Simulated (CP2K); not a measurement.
# C2H5GaO2 (SMILES O=CO[CH2][GaH2]): a first try and a second

Wanted: energy and gradient of C2H5GaO2, GFN2-xTB.

The calculation is run with CP2K 2026.2.

1 further run of the same task is left out (set aside as unsound or not needed).

### Step 1. The system as given

C2H5GaO2 has 10 atoms, charge 0, and is taken as a singlet. SMILES: `O=CO[CH2][GaH2]`. The shape comes from GFN2-xTB, which is rough for such elements, and wasn't checked as a minimum. This is one conformer, not always the lowest.

Bond lengths: O1–C2 1.229 Å, C2–O3 1.272 Å, O3–C4 1.467 Å, O1–Ga5 2.036 Å, C4–Ga5 2.085 Å, C2–H6 1.101 Å, C4–H7 1.099 Å, C4–H8 1.098 Å, Ga5–H9 1.547 Å, Ga5–H10 1.546 Å. Some angles: O1–C2–O3 126.9°, C2–O1–Ga5 110.5°, C2–O3–C4 116.2°, O3–C4–Ga5 105.3°, O1–Ga5–C4 81.1°, O1–C2–H6 120.3°, O3–C2–H6 112.7°, O3–C4–H7 104.6°, O3–C4–H8 104.5°, Ga5–C4–H7 116.8°.

### Step 2. Try one

Input file job.inp:

```
&global
    project job
    run_type ENERGY_FORCE
    print_level MEDIUM
&end

&force_eval
    method QUICKSTEP
    &dft
        charge -4
        &qs
            method XTB
            eps_default 1.0E-10
            &xtb
                gfn_type TBLITE
                &tblite
                    method GFN2
                &end
                check_atomic_charges F
            &end
        &end
        &poisson
            periodic NONE
            poisson_solver ANALYTIC
        &end
        &scf
            scf_guess ATOMIC
            eps_scf 1.0E-07
            max_scf 95
            added_mos 8
            &diagonalization
                algorithm STANDARD
            &end
            &mixing
                method DIRECT_P_MIXING
                alpha 0.4
            &end
            &smear ON
                method FERMI_DIRAC
                electronic_temperature [K] 300
            &end
        &end
        &print
            &moments
                periodic F
                reference COM
                max_moment 1
            &end
            &mo ON
                energies T
                occupation_numbers T
                ndigits 6
                &each
                    qs_scf 0
                &end
                add_last NUMERIC
            &end
            &hirshfeld OFF
            &end
        &end
    &end
    &subsys
        &cell
            abc 11.2 11.9 11.9
            periodic NONE
        &end
        &coord
            SCALED T
            O    0.53487768   0.54744244   0.54564160
            C    0.49781071   0.45505084   0.57575588
            O    0.45494821   0.37820798   0.51336008
            C    0.44987321   0.40295420   0.39271807
            Ga   0.51389018   0.56670546   0.37678445
            H    0.49972232   0.43128613   0.66511387
            H    0.50307054   0.33618109   0.35321471
            H    0.35676161   0.38627773   0.36912395
            H    0.42241250   0.66381891   0.36869202
            H    0.64323839   0.58426429   0.33488613
        &end
    &end
    &print
        &forces ON
        &end
    &end
&end
```

Run with:

```bash
$ OMP_NUM_THREADS=1 cp2k.psmp -i job.inp > job.out 2>&1
```

Output:

```text
CP2K| version string:                                       CP2K version 2026.2
[...]
 GLOBAL| Method name                                                        CP2K
[...]
 GLOBAL| Run type                                                   ENERGY_FORCE
[...]
                             - Atoms:                                         10
[...]
                             - Spherical basis functions:                     30
[...]
 Number of electrons:                                                         32
[...]
  *** SCF run converged in    87 steps ***
[...]
  Fermi energy:                                                 0.56000049838852
[...]
 TB_DIPOLE| Moment [Debye]         -0.47612086      -2.83165856       3.30897097
 TB_DIPOLE| Derivative [a.u.]       0.00000000       0.00000000       0.00000000
[...]
 ENERGY| Total FORCE_EVAL ( QS ) energy [hartree]            -21.371269075713030
 FORCES| Atomic forces [hartree/bohr]
 FORCES|   Atom     x               y               z               |f|
 FORCES|      1  5.07367830E-02  1.70692492E-01 -1.93341711E-01   2.62851983E-01
 FORCES|      2  7.62634798E-03  1.92610590E-02  6.63431850E-02   6.95022861E-02
 FORCES|      3 -1.08847760E-01 -2.10885874E-01 -1.17279846E-01   2.64717300E-01
 FORCES|      4  2.18536737E-01  5.10026361E-01  5.82470418E-02   5.57922855E-01
 FORCES|      5  6.80519307E-02  2.50653990E-01 -2.15156465E-01   3.37269613E-01
 FORCES|      6  2.13192583E-03 -1.94560181E-02  4.35139925E-02   4.77131983E-02
 FORCES|      7 -8.79251662E-03  1.09882436E-02 -2.36323147E-04   1.40750024E-02
 FORCES|      8 -2.71330218E-03 -1.86586448E-03 -3.83449561E-03   5.05438578E-03
 FORCES|      9  5.38278541E-01 -6.17303286E-01  7.19857575E-02   8.22185553E-01
 FORCES|     10 -7.65008686E-01 -1.12111103E-01  2.89758863E-01   8.25692066E-01
 FORCES| Sum     7.77156117E-16  1.66533454E-16 -4.44089210E-16
 FORCES| Total atomic force                                       9.10450574E-16
[...]
```

Wall time 0.69 s (1 thread of Arm Neoverse N1, shared host); peak memory 0.14 GiB.

### Step 3. What went wrong

It ran to the end. The result can't be trusted all the same.

Cause: the charge typed isn't that of the species meant. To mend it: charge 0 in place of -4.

### Step 4. Try two

Input file run.inp:

```
&global
   project run
   run_type ENERGY_FORCE
   print_level MEDIUM
&end global

&force_eval
   method QS
   &dft
      charge 0
      multiplicity 1
      &qs
         method XTB
         eps_default 1.0E-10
         &xtb
            gfn_type TBLITE
            &tblite
               method GFN2
            &end tblite
            check_atomic_charges F
         &end xtb
      &end qs
      &poisson
         periodic NONE
         poisson_solver ANALYTIC
      &end poisson
      &scf
         scf_guess ATOMIC
         eps_scf 1.0E-05
         max_scf 56
         added_mos 8
         max_diis 8
         &diagonalization
            algorithm STANDARD
         &end diagonalization
         &mixing
            method PULAY_MIXING
            alpha 0.4
         &end mixing
         &smear ON
            method FERMI_DIRAC
            electronic_temperature [K] 300
         &end smear
      &end scf
      &print
         &moments
            periodic F
            reference COM
            max_moment 1
         &end moments
         &mo ON
            energies T
            occupation_numbers T
            ndigits 6
            &each
               qs_scf 0
            &end each
            add_last NUMERIC
         &end mo
         &hirshfeld OFF
         &end hirshfeld
      &end print
   &end dft
   &subsys
      &cell
         abc [angstrom] 11.2 11.9 11.9
         periodic NONE
      &end cell
      &coord
         SCALED T
         O    0.53487768   0.54744244   0.54564160
         C    0.49781071   0.45505084   0.57575588
         O    0.45494821   0.37820798   0.51336008
         C    0.44987321   0.40295420   0.39271807
         Ga   0.51389018   0.56670546   0.37678445
         H    0.49972232   0.43128613   0.66511387
         H    0.50307054   0.33618109   0.35321471
         H    0.35676161   0.38627773   0.36912395
         H    0.42241250   0.66381891   0.36869202
         H    0.64323839   0.58426429   0.33488613
      &end coord
   &end subsys
   &print
      &forces ON
      &end forces
   &end print
&end force_eval
```

Run with:

```bash
$ OMP_NUM_THREADS=1 cp2k.psmp -i run.inp -o run.out
```

Output:

```text
CP2K| version string:                                       CP2K version 2026.2
[...]
 GLOBAL| Method name                                                        CP2K
[...]
 GLOBAL| Run type                                                   ENERGY_FORCE
[...]
                             - Atoms:                                         10
[...]
                             - Spherical basis functions:                     30
[...]
 Number of electrons:                                                         28
[...]
  *** SCF run converged in    12 steps ***
[...]
  Fermi energy:                                                -0.32720487298399
[...]
 TB_DIPOLE| Moment [Debye]         -0.70437933      -2.24104758       1.17699644
 TB_DIPOLE| Derivative [a.u.]       0.00000000       0.00000000       0.00000000
[...]
 ENERGY| Total FORCE_EVAL ( QS ) energy [hartree]            -16.155906724331356
 FORCES| Atomic forces [hartree/bohr]
 FORCES|   Atom     x               y               z               |f|
 FORCES|      1 -1.38780752E-04 -2.99354544E-04 -2.88605814E-06   3.29972074E-04
 FORCES|      2  8.65756176E-05  5.24099579E-06  1.14981078E-05   8.74929259E-05
 FORCES|      3  1.95364707E-04  3.08339621E-04 -1.12357079E-04   3.81922511E-04
 FORCES|      4  2.97990390E-05  1.22127921E-04  2.19975190E-04   2.53361986E-04
 FORCES|      5 -1.12924977E-04 -8.54676753E-05  1.40614225E-04   1.99572378E-04
 FORCES|      6 -6.09477109E-05  3.71176472E-05 -6.89786588E-05   9.92491742E-05
 FORCES|      7  5.01619010E-05 -1.61863596E-04 -6.56585010E-05   1.81733538E-04
 FORCES|      8 -4.24392030E-05  6.16256293E-06 -4.15699159E-05   5.97253802E-05
 FORCES|      9 -1.37756010E-05  1.13524241E-04 -5.61535936E-05   1.27399947E-04
 FORCES|     10  6.96697901E-06 -4.58271735E-05 -2.44837152E-05   5.24225232E-05
 FORCES| Sum     7.02461364E-17  6.19757067E-17 -2.60140759E-17
 FORCES| Total atomic force                                       9.72226313E-17
[...]
```

Run time: 0.47 s. Hardware: 1 thread of Arm Neoverse N1, shared host; peak memory 0.14 GiB.

### Step 5. Summary of results

At GFN2-xTB:

| quantity | value |
| --- | --- |
| total energy | -16.15591 Eh |
| dipole moment (from atomic charges alone) | 2.63 D |
| HOMO energy | -11.29 eV |
| LUMO energy | -8.01 eV |
| HOMO–LUMO gap | 3.28 eV |
| largest force on an atom | 0.020 eV/Å |

The dipole comes from point charges on the atoms alone, without atomic dipoles, so it is partial.
